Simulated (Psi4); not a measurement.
# BHLYP/cc-pVDZ run of CH6GeSi (SMILES [CH2]1[SiH2][GeH2]1)

What is the vertical ionisation energy of CH6GeSi at BHLYP/cc-pVDZ? 

The calculation is run with Psi4 1.11.

1 further run of the same task is left out (set aside as unsound or not needed).

## Step 1: The structure to begin with

CH6GeSi has 9 atoms, charge 0, and is taken as a singlet. As SMILES, `[CH2]1[SiH2][GeH2]1`. Geometry: relaxed at PBE0-D4/def2-TZVP.

Bond lengths: C1–Si2 1.880 Å, C1–Ge3 2.007 Å, Si2–Ge3 2.297 Å, C1–H4 1.087 Å, C1–H5 1.087 Å, Si2–H6 1.482 Å, Si2–H7 1.482 Å, Ge3–H8 1.529 Å, Ge3–H9 1.529 Å. Some angles: C1–Si2–Ge3 56.4°, Si2–C1–Ge3 72.4°, C1–Ge3–Si2 51.3°, C1–Si2–H6 117.1°, C1–Si2–H7 117.1°, Ge3–Si2–H6 121.0°, Ge3–Si2–H7 120.9°, Si2–C1–H4 117.9°, Si2–C1–H5 117.9°, Ge3–C1–H4 115.8°.

## Step 2: Energy and gradient at BHLYP/cc-pVDZ

input.json reads:

```json
{
  "schema_name": "qcschema_input",
  "schema_version": 1,
  "molecule": {
    "schema_name": "qcschema_molecule",
    "schema_version": 2,
    "symbols": ["C", "Si", "Ge", "H", "H", "H", "H", "H", "H"],
    "geometry": [-1.37326397, 0.15514651, -1.31090301, 1.67713194, 1.66201413, -0.28610454, -0.07691185, -1.79164934, 1.67373043, -3.11332379, 1.20299965, -1.00703505, -1.39386199, -0.85661285, -3.09820598, 1.51574932, 4.208987, 0.86719532, 3.87469445, 1.38214569, -1.99933024, 0.75475661, -4.49282386, 1.07449827, -1.69772995, -1.55770124, 4.05402946],
    "molecular_charge": 0,
    "molecular_multiplicity": 1,
    "fix_symmetry": "c1",
    "fix_com": true,
    "fix_orientation": true
  },
  "driver": "gradient",
  "model": {
    "method": "bhhlyp",
    "basis": "cc-pVDZ"
  },
  "keywords": {
    "puream": true,
    "e_convergence": 1e-09,
    "d_convergence": 1e-08,
    "scf_type": "pk",
    "dft_radial_points": 99,
    "dft_spherical_points": 590
  }
}
```

Command:

```sh
$ psi4 --qcschema input.json -n 1 --memory 1600MB
```

stdout, cut to the lines that bear on the results:

```text
[...]
  Running in c1 symmetry.
[...]
  Nuclear repulsion =  255.336102610541445
[...]
  Multiplicity = 1
[...]
  Nalpha       = 29
  Nbeta        = 29
[...]
    Number of basis functions: 89
[...]
   @RKS iter   1: -2407.26463561721312   -3.04913e+00   1.35826e-02 DIIS/ADIIS
[...]
   @RKS iter  11: -2408.07285425856071   -1.31877e-11   6.47040e-09 DIIS
[...]
    Orbital Energies [Eh]
    ---------------------
    Doubly Occupied:
       1A   -401.262537     2A    -67.160603     3A    -50.716995
       4A    -45.074308     5A    -45.073728     6A    -45.073642
       7A    -10.580845     8A     -6.603455     9A     -5.617943
      10A     -4.700735    11A     -4.699463    12A     -4.698939
      13A     -3.881724    14A     -3.880672    15A     -3.880433
      16A     -1.386596    17A     -1.386223    18A     -1.384695
      19A     -1.383267    20A     -1.381963    21A     -0.800147
      22A     -0.612321    23A     -0.568692    24A     -0.488834
      25A     -0.443464    26A     -0.406803    27A     -0.395619
      28A     -0.319940    29A     -0.271367
[...]
  @RKS Final Energy: -2408.07285425856071
   => Energetics <=
    Nuclear Repulsion Energy =            255.3361026105414453
    One-Electron Energy =               -3859.5109659392082904
    Two-Electron Energy =                1251.1529369007671448
    DFT Exchange-Correlation Energy =     -55.0509278306607399
    Empirical Dispersion Energy =           0.0000000000000000
    VV10 Nonlocal Energy =                  0.0000000000000000
    Total Energy =                      -2408.0728542585607102
[...]
 Multipole Moments:
 ------------------------------------------------------------------------------------
     Multipole            Electronic (a.u.)      Nuclear  (a.u.)        Total (a.u.)
 ------------------------------------------------------------------------------------
 L = 1.  Multiply by 2.5417464519 to convert [e a0] to [Debye]
 Dipole X            :        -12.7805507           12.7193688           -0.0611819
 Dipole Y            :         33.2970908          -33.2467076            0.0503832
 Dipole Z            :        -41.6794995           41.5796439           -0.0998556
 Magnitude           :                                                    0.1274866
[...]
  -Total Gradient:
     Atom            X                  Y                   Z
    ------   -----------------  -----------------  -----------------
       1        0.002414079860     0.001680945673     0.000390159190
       2       -0.005085096611    -0.004571970262     0.000304238820
       3        0.001638208158     0.003879087216    -0.002505245735
       4        0.001450259544    -0.001068887316    -0.000122817699
       5       -0.000022361280     0.000675893468     0.001632451716
       6       -0.000103963750     0.000394876238     0.000228421898
       7        0.000322284802    -0.000134668668    -0.000287405340
       8        0.000318755375    -0.001167801927    -0.000574819741
       9       -0.000929145127     0.000310631805     0.000939389526
[...]
```

Wall time 65 s (1 thread of Intel Xeon 6975P-C (Granite Rapids), shared host); peak memory 1.2 GiB.

## Step 3: The doublet cation: a single-point energy at UBHLYP/cc-pVDZ

ch6gesi_ase.py reads:

```python
import numpy as np
from ase.calculators.psi4 import Psi4
from ase import Atoms

mol = Atoms(['C', 'Si', 'Ge', 'H', 'H', 'H', 'H', 'H', 'H'], positions=[
    [-0.726700, 0.082100, -0.693700],
    [0.887500, 0.879500, -0.151400],
    [-0.040700, -0.948100, 0.885700],
    [-1.647500, 0.636600, -0.532900],
    [-0.737600, -0.453300, -1.639500],
    [0.802100, 2.227300, 0.458900],
    [2.050400, 0.731400, -1.058000],
    [0.399400, -2.377500, 0.568600],
    [-0.898400, -0.824300, 2.145300],
])
calc = Psi4(atoms=mol, method='bhhlyp', basis='cc-pVDZ', memory='1600MB', num_threads=1, charge=1, multiplicity=2, label='ch6gesi', reference='uks')
calc.psi4.set_options({'puream': True, 'e_convergence': 1e-09, 'd_convergence': 1e-08, 'scf_type': 'pk', 'dft_radial_points': 99, 'dft_spherical_points': 590, 'maxiter': 100})
mol.calc = calc

print(f'energy: {mol.get_potential_energy():.6f} eV')
```

Command:

```sh
$ python ch6gesi_ase.py
```

ch6gesi.dat, cut to the lines that bear on the results:

```text
[...]
  Running in c1 symmetry.
[...]
  Nuclear repulsion =  255.336102647760811
[...]
  Multiplicity = 2
[...]
  Nalpha       = 29
  Nbeta        = 28
[...]
    Number of basis functions: 89
[...]
   @UKS iter   1: -2407.15505668425658   -2.93956e+00   1.23985e-02 DIIS/ADIIS
[...]
   @UKS iter  15: -2407.76004322482186   -1.81899e-12   7.46605e-09 DIIS
[...]
   @S^2 Observed:                7.540877491E-01
[...]
    Orbital Energies [Eh]
    ---------------------
    Alpha Occupied:
       1A   -401.513670     2A    -67.397966     3A    -50.968076
       4A    -45.327155     5A    -45.324181     6A    -45.323795
       7A    -10.814390     8A     -6.856093     9A     -5.855368
      10A     -4.957469    11A     -4.950836    12A     -4.948333
      13A     -4.122563    14A     -4.116587    15A     -4.116001
      16A     -1.641143    17A     -1.640246    18A     -1.636595
      19A     -1.633493    20A     -1.633388    21A     -1.039821
      22A     -0.851326    23A     -0.790475    24A     -0.707995
      25A     -0.669229    26A     -0.617479    27A     -0.607041
      28A     -0.548136    29A     -0.534314
    Alpha Virtual:
[...]
  @UKS Final Energy: -2407.76004322482186
   => Energetics <=
    Nuclear Repulsion Energy =            255.3361026477608107
    One-Electron Energy =               -3845.6531490230840973
    Two-Electron Energy =                1237.4584335853587618
    DFT Exchange-Correlation Energy =     -54.9014304348573816
    Empirical Dispersion Energy =           0.0000000000000000
    VV10 Nonlocal Energy =                  0.0000000000000000
    Total Energy =                      -2407.7600432248218567
[...]
 Multipole Moments:
 ------------------------------------------------------------------------------------
     Multipole            Electronic (a.u.)      Nuclear  (a.u.)        Total (a.u.)
 ------------------------------------------------------------------------------------
 L = 1.  Multiply by 2.5417464519 to convert [e a0] to [Debye]
 Dipole X            :         -0.5340907            0.7773886            0.2432979
 Dipole Y            :         -6.9114345            7.4661423            0.5547079
 Dipole Z            :          6.3712643           -6.7174474           -0.3461831
 Magnitude           :                                                    0.6976657
[...]
```

The script printed:

```text
energy: -65518.487990 eV
```

Wall time 39 s (1 thread of Intel Xeon 6975P-C (Granite Rapids), shared host); peak memory 1.2 GiB.

## Step 4: What came out

At BHLYP/cc-pVDZ:

```
                                          quantity           value
                     singlet CH6GeSi: total energy  -2408.07285 Eh
                    singlet CH6GeSi: dipole moment          0.32 D
                      singlet CH6GeSi: HOMO energy        -7.38 eV
                      singlet CH6GeSi: LUMO energy         0.81 eV
                    singlet CH6GeSi: HOMO–LUMO gap         8.20 eV
         singlet CH6GeSi: largest force on an atom      0.352 eV/Å
                      doublet cation: total energy  -2407.76004 Eh
doublet cation: HOMO energy (highest over α and β)       -14.54 eV
 doublet cation: LUMO energy (lowest over α and β)        -9.66 eV
                              doublet cation: ⟨S²⟩           0.754
vertical ionisation energy (to the doublet cation)        8.512 eV
```

**Reading.** The vertical ionisation energy comes to 8.51 eV (821 kJ/mol). The largest force (singlet CH6GeSi) is 0.35 eV/Å: the shape isn't a stationary point for this species at this level. The negative HOMO energy of the first species, 7.38 eV, lies 1.13 eV below that difference.
